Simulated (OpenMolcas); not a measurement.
# Mn²⁺ among point charges: CASSCF and CASPT2 levels and susceptibility

How does a field of 4 point charges split the states of Mn²⁺, and what χT follows?

The numbers are computed with OpenMolcas 26.06 (state-averaged CASSCF and CASPT2, spin-orbit coupling by RASSI with atomic mean-field integrals), except any that are marked as measured or tabulated.

### 1 What is computed

```
Species                           : Mn²⁺ (manganese, Z = 25, 23 electrons)
Basis                             : ANO-RCC-VDZP [5s4p2d1f], 34 functions
Scalar Hamiltonian                : DKH2, point nucleus
Inactive shells                   : 1s 2s 2p 3s 3p
Active space                      : 5 electrons in 5 orbitals (3d)
Some configurations of this space : 3d⁵
Orbitals                          : optimised for each spin and parity, averaged over all roots
```

Outer shells as boxes (Hund's rule):

3d5
```
3d [↑ ][↑ ][↑ ][↑ ][↑ ]
```

The ion sits among 4 point charges of -2 e arranged as a square (D4h), 1.96 Å from the ion.

The work runs as a chain of OpenMolcas steps in one folder; each step below is one input file. Labels, J, g values, rates, χT and fits are worked out afterwards by a script from the matrices that RASSI stores. The input lists half of the charges; inversion (Group=XYZ) makes the rest.

### 2 Basis and integrals

a.inp

```
&GATEWAY
Coord
1

Mn 0.0 0.0 0.0
Basis=ANO-RCC-VDZP
Group=XYZ
NoMove
AngMom=0.0 0.0 0.0
AMFI
XField
2 Angstrom 0
1.960000 0.000000 0.000000 -2.000000
0.000000 1.960000 0.000000 -2.000000
&SEWARD
```

On the command line:

```bash
$ OMP_NUM_THREADS=1 MOLCAS_MEM=1689 MOLCAS_PROJECT=a pymolcas a.inp > a.log
```

Output:

```text
Basis set label: MN.ANO-RCC...5S4P2D1F.

      Electronic valence basis set:
      ------------------
      Associated Effective Charge  25.000000 au
      Associated Actual Charge     25.000000 au
      Nuclear Model: Point charge

      Shell  nPrim  nBasis  Cartesian Spherical Contaminant
         s      21       5        X
         p      15       4        X
         d      10       2                 X
         f       6       1                 X
                  Relativistic Douglas-Kroll-Hess integrals:
                    - DKH order of Hamiltonian: 2
                    - DKH order of Properties : 0
                  Atomic mean-field integrals
```

### 3 Reference wave functions, sextets of even parity, 1 root

a.inp

```
&RASSCF
FileOrb=start.orb
Symmetry=1
Spin=6
nActEl=5 0 0
Inactive=3 6
Ras2=5 0
CIRoot=1 1 1
SDav=1
CIMx=300
Iter=120 100
PrWF=0.3
OrbListing=Nothing
MaxOrb=0
>>> COPY $Project.JobIph JOB001
```

start.orb holds the contracted functions of the basis, ordered by shell, or the orbitals of the step before.

Output, shortened:

```text
[...]
      Number of active orbitals                  5
[...]
      Spin quantum number                      2.5
[...]
      Active orbitals                            5   0
[...]
      Number of CSFs                             1
      Number of root(s) required                 1
[...]
      Convergence after 11 iterations
[...]
      Natural orbitals and occupation numbers for root  1
      sym 1:   1.000000   1.000000   1.000000   1.000000   1.000000
::    RASSCF root number  1 Total energy:  -1160.96013146
```

### 4 Reference wave functions, quartets of even parity, 24 roots

a.inp

```
&RASSCF
FileOrb=start.orb
Symmetry=1
Spin=4
nActEl=5 0 0
Inactive=3 6
Ras2=5 0
CIRoot=24 24 1
SDav=24
CIMx=300
Iter=120 100
PrWF=0.3
OrbListing=Nothing
MaxOrb=0
>>> COPY $Project.JobIph JOB002
```

Output, shortened:

```text
[...]
      Number of active orbitals                  5
[...]
      Spin quantum number                      1.5
[...]
      Active orbitals                            5   0
[...]
      Number of CSFs                            24
      Number of root(s) required                24
[...]
      Convergence after  8 iterations
[...]
      Natural orbitals and occupation numbers for root  1
      sym 1:   1.000000   1.919661   0.080339   1.000000   1.000000
      Natural orbitals and occupation numbers for root  2
      sym 1:   0.125922   1.000000   1.874078   1.000000   1.000000
      Natural orbitals and occupation numbers for root  3
      sym 1:   0.977812   1.826384   0.157960   0.998307   1.039537
::    RASSCF root number  1 Total energy:  -1160.87528876
::    RASSCF root number  2 Total energy:  -1160.85978562
::    RASSCF root number  3 Total energy:  -1160.85386317
[...]
::    RASSCF root number 21 Total energy:  -1160.67414963
::    RASSCF root number 22 Total energy:  -1160.67414963
::    RASSCF root number 23 Total energy:  -1160.67020989
::    RASSCF root number 24 Total energy:  -1160.63785548
```

### 5 Reference wave functions, doublets of even parity, 75 roots

a.inp

```
&RASSCF
FileOrb=start.orb
Symmetry=1
Spin=2
nActEl=5 0 0
Inactive=3 6
Ras2=5 0
CIRoot=75 75 1
SDav=75
CIMx=300
Iter=120 100
PrWF=0.3
OrbListing=Nothing
MaxOrb=0
>>> COPY $Project.JobIph JOB003
```

Output, shortened:

```text
[...]
      Number of active orbitals                  5
[...]
      Spin quantum number                      0.5
[...]
      Active orbitals                            5   0
[...]
      Number of CSFs                            75
      Number of root(s) required                75
[...]
      Convergence after  7 iterations
[...]
      Natural orbitals and occupation numbers for root  1
      sym 1:   1.020472   1.749175   0.258823   0.951058   1.020472
      Natural orbitals and occupation numbers for root  2
      sym 1:   1.000000   1.768153   0.276006   0.955841   1.000000
      Natural orbitals and occupation numbers for root  3
      sym 1:   0.887986   1.464182   0.267479   1.041817   1.338536
::    RASSCF root number  1 Total energy:  -1160.79678613
::    RASSCF root number  2 Total energy:  -1160.79671037
::    RASSCF root number  3 Total energy:  -1160.78886759
[...]
::    RASSCF root number 27 Total energy:  -1160.74290152
::    RASSCF root number 28 Total energy:  -1160.74290152
::    RASSCF root number 29 Total energy:  -1160.73501520
::    RASSCF root number 30 Total energy:  -1160.73287547
```

[end of part 1 of 2]

Time and hardware: of two timed runs behind this, the shorter needed 5.9 s of wall time and the longer 20 s, on one thread of Arm Neoverse V2. The hosts were shared with other jobs, which can slow a run.
